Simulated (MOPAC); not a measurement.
# CH4O2SeSn (SMILES O=C[Se][SnH2][OH]): PM6-D3H4X (COSMO thf)

Aim: a geometry optimisation of CH4O2SeSn. 

The results are computed with MOPAC 23.2.5.

4 further runs of the same task are left out: 1 that didn't finish, 3 set aside as unsound or not needed.

## (1) The structure to begin with

The species is CH4O2SeSn (9 atoms), meant as a singlet with charge 0. As SMILES, `O=C[Se][SnH2][OH]`. Geometry: a rough force-field guess. This is one conformer, not always the lowest. The run starts from this shape.

Bond lengths: O1–C2 1.248 Å, C2–Se3 1.895 Å, Se3–Sn4 2.533 Å, Sn4–O5 2.039 Å, C2–H6 1.091 Å, Sn4–H7 1.706 Å, Sn4–H8 1.752 Å, O5–H9 1.026 Å. Some angles: O1–C2–Se3 117.9°, C2–Se3–Sn4 93.0°, Se3–Sn4–O5 107.7°, O1–C2–H6 123.4°, Se3–C2–H6 118.7°, Se3–Sn4–H7 112.5°, Se3–Sn4–H8 108.7°, O5–Sn4–H7 110.1°, O5–Sn4–H8 107.1°, Sn4–O5–H9 102.9°.

## (2) A structure relaxation at PM6-D3H4X (COSMO thf)

calc.mop reads:

```
PM6-D3H4X CYCLES=200 EPS=7.43 GNORM=1 AUX(PRECISION=6) T=10M THREADS=1
optimise of CH4O2SeSn

O     -0.929700     0.062700     2.410800
C     -0.740600     0.903300     1.508600
Se     1.044900     1.238400     0.968700
Sn     1.003800    -0.598600    -0.775400
O     -0.508200    -0.183200    -2.079100
H     -1.548400     1.445000     1.014200
H      2.483000    -0.734600    -1.615400
H      0.602800    -2.111200     0.011400
H     -1.319000    -0.068000    -1.461000
```

Launch:

```bash
mopac calc.mop
```

calc.out:

```text
MOPAC v23.2.5
PM6-D3H4X CALCULATION RESULTS
[...]
 *  GNORM      - EXIT WHEN GRADIENT NORM DROPS BELOW 1.000
[...]
           Empirical Formula: C H4 O2 Se Sn  =     9 atoms
      MOLECULAR POINT GROUP   :   C1
[...]
 CYCLE:     1 TIME:   0.016 TIME LEFT: 10.00M  GRAD.:   136.971 HEAT: -62.20916
[...]
 CYCLE:    41 TIME:   0.008 TIME LEFT:  9.99M  GRAD.:     0.931 HEAT: -78.31724
[...]
     SCF FIELD WAS ACHIEVED
[...]
          FINAL HEAT OF FORMATION =        -78.31724 KCAL/MOL =    -327.67932 KJ/MOL
          VAN DER WAALS AREA      =        143.98 SQUARE ANGSTROMS
          DIELECTRIC ENERGY       =         -0.53391 EV
          COSMO AREA              =        143.98 SQUARE ANGSTROMS
          COSMO VOLUME            =        141.95 CUBIC ANGSTROMS
          GRADIENT NORM           =          0.93062          =       0.31021 PER ATOM
          IONIZATION POTENTIAL    =          9.405096 EV
          HOMO LUMO ENERGIES (EV) =         -9.405 -0.700
          NO. OF FILLED LEVELS    =         15
          MOLECULAR WEIGHT        =        245.6914         POINT GROUP:  C1
[...]
                             CARTESIAN COORDINATES
   1    O       -1.127643301    -0.122278055     1.805842985
   2    C       -0.529085796     0.925578743     1.909963047
   3   Se        0.942986424     1.438729087     0.796653184
   4   Sn        1.004570404    -0.704107563    -0.673247223
   5    O       -0.390383170    -0.172761342    -2.073050696
   6    H       -0.807857289     1.669823933     2.680661942
   7    H        2.431356224    -0.690212313    -1.575948681
   8    H        0.358974002    -2.029453051     0.150313328
   9    H       -1.281313486    -0.428648594    -1.890922471
           Empirical Formula: C H4 O2 Se Sn  =     9 atoms
      MOLECULAR POINT GROUP   :   C1
[...]
              NET ATOMIC CHARGES AND DIPOLE CONTRIBUTIONS
  ATOM NO.   TYPE          CHARGE      No. of ELECS.   s-Pop       p-Pop
    1          O          -0.495838        6.4958     1.84825     4.64759
    2          C           0.262767        3.7372     1.17490     2.56233
    3         Se          -0.266295        6.2663     1.99362     4.27267
    4         Sn           0.843065        3.1569     1.27316     1.88378
    5          O          -0.865934        6.8659     1.79813     5.06781
    6          H           0.160068        0.8399     0.83993
    7          H           0.013738        0.9863     0.98626
    8          H           0.009724        0.9903     0.99028
    9          H           0.338705        0.6613     0.66129
 DIPOLE           X         Y         Z       TOTAL
 POINT-CHG.     3.975    -2.067     1.875     4.857
 HYBRID        -1.190    -0.058    -0.087     1.194
 SUM            2.785    -2.126     1.788     3.933
[...]
 * JOB ENDED NORMALLY *
[...]
```

It took 0.36 s on 1 thread of Arm Neoverse N1, shared host.

Steps, from the record of the run:

| step | energy from the first frame kept (eV) | largest force (eV/Å) |
| --- | --- | --- |
| 0 | 0.0000 | 3.4732 |
| 2 | -0.2955 | 0.9316 |
| 4 | -0.4076 | 0.7460 |
| 6 | -0.4375 | 0.2243 |
| 8 | -0.4556 | 0.2884 |
| 10 | -0.4599 | 0.1045 |
| 12 | -0.4648 | 0.1076 |
| 14 | -0.4761 | 0.4515 |
| 16 | -0.4938 | 0.7969 |
| 18 | -0.5108 | 0.2353 |
| 20 | -0.5351 | 0.2485 |
| 22 | -0.5679 | 0.5174 |
| 24 | -0.5810 | 1.4681 |
| 26 | -0.6098 | 0.2276 |
| 28 | -0.6391 | 0.6432 |
| 30 | -0.6710 | 0.7897 |
| 32 | -0.6846 | 0.1868 |
| 34 | -0.6921 | 0.1900 |
| 36 | -0.6978 | 0.1257 |
| 38 | -0.6984 | 0.0272 |
| 40 | -0.6985 | 0.0255 |

After the run. Bond lengths: O1–C2 1.211 Å, C2–Se3 1.916 Å, Se3–Sn4 2.599 Å, Sn4–O5 2.046 Å, C2–H6 1.107 Å, Sn4–H7 1.688 Å, Sn4–H8 1.689 Å, O5–H9 0.945 Å. Some angles: O1–C2–Se3 124.2°, C2–Se3–Sn4 97.2°, Se3–Sn4–O5 99.0°, O1–C2–H6 121.1°, Se3–C2–H6 114.7°, Se3–Sn4–H7 108.4°, Se3–Sn4–H8 111.2°, O5–Sn4–H7 102.0°, O5–Sn4–H8 106.1°, Sn4–O5–H9 116.1°.

## (3) What came out

At PM6-D3H4X (COSMO thf):

```
         quantity           value
    dipole moment          3.93 D
      HOMO energy        -9.40 eV
      LUMO energy        -0.70 eV
    HOMO–LUMO gap         8.71 eV
heat of formation  -78.3 kcal/mol
```

At the final geometry: Bond lengths: O1–C2 1.211 Å, C2–Se3 1.916 Å, Se3–Sn4 2.599 Å, Sn4–O5 2.046 Å, C2–H6 1.107 Å, Sn4–H7 1.688 Å, Sn4–H8 1.689 Å, O5–H9 0.945 Å. Some angles: O1–C2–Se3 124.2°, C2–Se3–Sn4 97.2°, Se3–Sn4–O5 99.0°, O1–C2–H6 121.1°, Se3–C2–H6 114.7°, Se3–Sn4–H7 108.4°, Se3–Sn4–H8 111.2°, O5–Sn4–H7 102.0°, O5–Sn4–H8 106.1°, Sn4–O5–H9 116.1°. The optimisation took 40 steps and changed the energy by -0.699 eV.
